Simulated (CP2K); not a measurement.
**C2HBrFSe− (SMILES F/C=C(/[Se-])Br): GFN2-xTB**

What is the energy change on altering one bond length of C2HBrFSe− at GFN2-xTB? 

Program for the calculation: CP2K 2026.2.

1 further run of the same task is left out (set aside as unsound or not needed).

### 1 The molecule

The species is C2HBrFSe− (6 atoms), meant as a singlet with charge -1. SMILES: `F/C=C(/[Se-])Br`. The shape comes from GFN2-xTB, which is rough for such elements, and wasn't checked as a minimum.

Bond lengths: F1–C2 1.364 Å, C2–C3 1.326 Å, C3–Se4 1.849 Å, C3–Br5 1.931 Å, C2–H6 1.078 Å. Angles: F1–C2–C3 124.1°, C2–C3–Se4 122.5°, C2–C3–Br5 117.7°, Se4–C3–Br5 119.8°, F1–C2–H6 112.7°, C3–C2–H6 123.3°.

### 2 Energy and forces at GFN2-xTB

The input, molecule.xyz:

```xyz
6

F      1.607690    -0.152290     0.909760
C      0.280910    -0.301120     0.632490
C     -0.311500     0.187190    -0.448440
Se    -2.116620    -0.038470    -0.780220
Br     0.781420     1.165280    -1.705020
H     -0.241900    -0.860590     1.391420
```

The input, molecule.inp:

```
&GLOBAL
  PROJECT molecule
  RUN_TYPE ENERGY_FORCE
  PRINT_LEVEL MEDIUM
&END GLOBAL
&FORCE_EVAL
  METHOD Quickstep
  &DFT
    CHARGE -1
    MULTIPLICITY 1
    &QS
      METHOD XTB
      EPS_DEFAULT 1.0E-10
      &XTB
        GFN_TYPE TBLITE
        &TBLITE
          METHOD GFN2
        &END TBLITE
        CHECK_ATOMIC_CHARGES F
      &END XTB
    &END QS
    # isolated system
    &POISSON
      PERIODIC NONE
      POISSON_SOLVER ANALYTIC
    &END POISSON
    # self-consistent field
    &SCF
      SCF_GUESS ATOMIC
      EPS_SCF 1.0E-07
      MAX_SCF 150
      ADDED_MOS 8
      &DIAGONALIZATION
        ALGORITHM STANDARD
      &END DIAGONALIZATION
      &MIXING
        METHOD DIRECT_P_MIXING
        ALPHA 0.4
      &END MIXING
    &END SCF
    &PRINT
      &MOMENTS
        PERIODIC F
        REFERENCE COM
        MAX_MOMENT 1
      &END MOMENTS
      &MO ON
        ENERGIES T
        OCCUPATION_NUMBERS T
        NDIGITS 6
        &EACH
          QS_SCF 0
        &END EACH
        ADD_LAST NUMERIC
      &END MO
      &HIRSHFELD OFF
      &END HIRSHFELD
    &END PRINT
  &END DFT
  # atoms, cell and kinds
  &SUBSYS
    &CELL
      ABC [angstrom] 13.7 12 13.1
      PERIODIC NONE
    &END CELL
    &TOPOLOGY
      COORD_FILE_NAME molecule.xyz
      COORD_FILE_FORMAT XYZ
      &CENTER_COORDINATES
      &END CENTER_COORDINATES
    &END TOPOLOGY
  &END SUBSYS
  # extra output
  &PRINT
    &FORCES ON
    &END FORCES
  &END PRINT
&END FORCE_EVAL
```

Started as:

```
$ OMP_NUM_THREADS=1 cp2k.psmp -i molecule.inp > molecule.out 2>&1
```

What it wrote, cut to the lines that bear on the results:

```text
CP2K| version string:                                       CP2K version 2026.2
[...]
 GLOBAL| Method name                                                        CP2K
[...]
 GLOBAL| Run type                                                   ENERGY_FORCE
[...]
                             - Atoms:                                          6
[...]
                             - Spherical basis functions:                     31
[...]
 Number of electrons:                                                         30
[...]
  *** SCF run converged in    17 steps ***
[...]
  Fermi energy:                                                -0.11921455583280
[...]
 TB_DIPOLE| Moment [Debye]          3.44350313       1.04372446      -0.43258782
 TB_DIPOLE| Derivative [a.u.]       0.00000000       0.00000000       0.00000000
[...]
 ENERGY| Total FORCE_EVAL ( QS ) energy [hartree]            -17.018553940024706
 FORCES| Atomic forces [hartree/bohr]
 FORCES|   Atom     x               y               z               |f|
 FORCES|      1 -5.40583479E-05 -6.49894538E-05 -2.01832767E-05   8.69097160E-05
 FORCES|      2  1.56487409E-04  7.23236353E-05  1.21101834E-04   2.10676699E-04
 FORCES|      3 -5.55622501E-05  4.19094607E-05 -1.83581038E-04   1.96330242E-04
 FORCES|      4  8.28218362E-05  1.11693857E-05 -1.59893163E-05   8.50874254E-05
 FORCES|      5 -1.11673919E-04 -5.94680427E-05  1.04266587E-04   1.63948264E-04
 FORCES|      6 -1.80147277E-05 -9.44985145E-07 -5.61478986E-06   1.88931013E-05
 FORCES| Sum     1.20820780E-17 -5.46234607E-17  1.37937621E-16
 FORCES| Total atomic force                                       1.48850551E-16
[...]
```

Run time: 0.48 s. Hardware: 1 thread of Arm Neoverse N1, shared host; peak memory 0.14 GiB.

### 3 The distorted shape

The input, molecule.xyz:

```xyz
6

F      1.498392    -0.250104     1.035425
C      0.171612    -0.398934     0.758155
C     -0.420798     0.089376    -0.322775
Se    -2.225918    -0.136284    -0.654555
Br     0.781420     1.165280    -1.705020
H     -0.351198    -0.958404     1.517085
```

The input, gas.inp:

```
&FORCE_EVAL
 METHOD Quickstep
 &DFT
  CHARGE -1
  &QS
   METHOD XTB
   EPS_DEFAULT 1.0E-10
   &XTB
    GFN_TYPE TBLITE
    &TBLITE
     METHOD GFN2
    &END TBLITE
    CHECK_ATOMIC_CHARGES F
   &END XTB
  &END QS
  &POISSON
   PERIODIC NONE
   POISSON_SOLVER ANALYTIC
  &END POISSON
  &SCF
   SCF_GUESS ATOMIC
   EPS_SCF 1.0E-07
   MAX_SCF 150
   ADDED_MOS 8
   &DIAGONALIZATION
    ALGORITHM STANDARD
   &END DIAGONALIZATION
   &MIXING
    METHOD DIRECT_P_MIXING
    ALPHA 0.4
   &END MIXING
  &END SCF
  &PRINT
   &MOMENTS
    PERIODIC F
    REFERENCE COM
    MAX_MOMENT 1
   &END MOMENTS
   &MO ON
    ENERGIES T
    OCCUPATION_NUMBERS T
    NDIGITS 6
    &EACH
     QS_SCF 0
    &END EACH
    ADD_LAST NUMERIC
   &END MO
   &HIRSHFELD OFF
   &END HIRSHFELD
  &END PRINT
 &END DFT
 &SUBSYS
  &CELL
   ABC 13.7 12.1 13.2
   PERIODIC NONE
  &END CELL
  &TOPOLOGY
   COORD_FILE_NAME molecule.xyz
   COORD_FILE_FORMAT XYZ
   &CENTER_COORDINATES
   &END CENTER_COORDINATES
  &END TOPOLOGY
 &END SUBSYS
 &PRINT
  &FORCES ON
  &END FORCES
 &END PRINT
&END FORCE_EVAL

&GLOBAL
 PROJECT gas
 RUN_TYPE ENERGY_FORCE
 PRINT_LEVEL MEDIUM
&END GLOBAL
```

Started as:

```
$ OMP_NUM_THREADS=1 cp2k.psmp -i gas.inp -o gas.out
```

What it wrote, cut to the lines that bear on the results:

```text
CP2K| version string:                                       CP2K version 2026.2
[...]
 GLOBAL| Method name                                                        CP2K
[...]
 GLOBAL| Run type                                                   ENERGY_FORCE
[...]
                             - Atoms:                                          6
[...]
                             - Spherical basis functions:                     31
[...]
 Number of electrons:                                                         30
[...]
  *** SCF run converged in    18 steps ***
[...]
  Fermi energy:                                                -0.14751445041615
[...]
 TB_DIPOLE| Moment [Debye]          2.67788669       0.63981762      -0.03966285
 TB_DIPOLE| Derivative [a.u.]       0.00000000       0.00000000       0.00000000
[...]
 ENERGY| Total FORCE_EVAL ( QS ) energy [hartree]            -17.012611081477136
 FORCES| Atomic forces [hartree/bohr]
 FORCES|   Atom     x               y               z               |f|
 FORCES|      1 -1.26877997E-03 -8.91838927E-04  9.21748449E-04   1.80410629E-03
 FORCES|      2  5.46610138E-03  6.87804383E-03 -9.51948785E-03   1.29540110E-02
 FORCES|      3 -7.49969620E-04  4.78930117E-03 -8.68395055E-03   9.94539378E-03
 FORCES|      4  1.04710588E-02  2.82356676E-03 -7.26063166E-04   1.08693500E-02
 FORCES|      5 -1.38008399E-02 -1.38141528E-02  1.84328837E-02   2.68526573E-02
 FORCES|      6 -1.17570677E-04  2.15079937E-04 -4.25130614E-04   4.90732394E-04
 FORCES| Sum     7.54604712E-17  8.98803601E-17 -1.62413485E-16
 FORCES| Total atomic force                                       2.00376900E-16
[...]
```

Wall time 0.48 s (1 thread of Arm Neoverse N1, shared host); peak memory 0.14 GiB.

### 4 Results

At GFN2-xTB:

| quantity | value |
| --- | --- |
| first shape: total energy | -17.01855 Eh |
| first shape: HOMO energy | -5.75 eV |
| first shape: LUMO energy | -2.35 eV |
| first shape: HOMO–LUMO gap | 3.40 eV |
| first shape: largest force on an atom | 0.011 eV/Å |
| distorted shape: total energy | -17.01261 Eh |
| distorted shape: HOMO energy | -5.77 eV |
| distorted shape: LUMO energy | -3.12 eV |
| distorted shape: HOMO–LUMO gap | 2.65 eV |
| distorted shape: largest force on an atom | 1.381 eV/Å |
| energy change with the C3–Br5 bond stretched from 1.931 to 2.124 Å | 0.162 eV |

In words: With the C3–Br5 bond stretched from 1.931 to 2.124 Å the energy rises by 0.16 eV (3.7 kcal/mol).
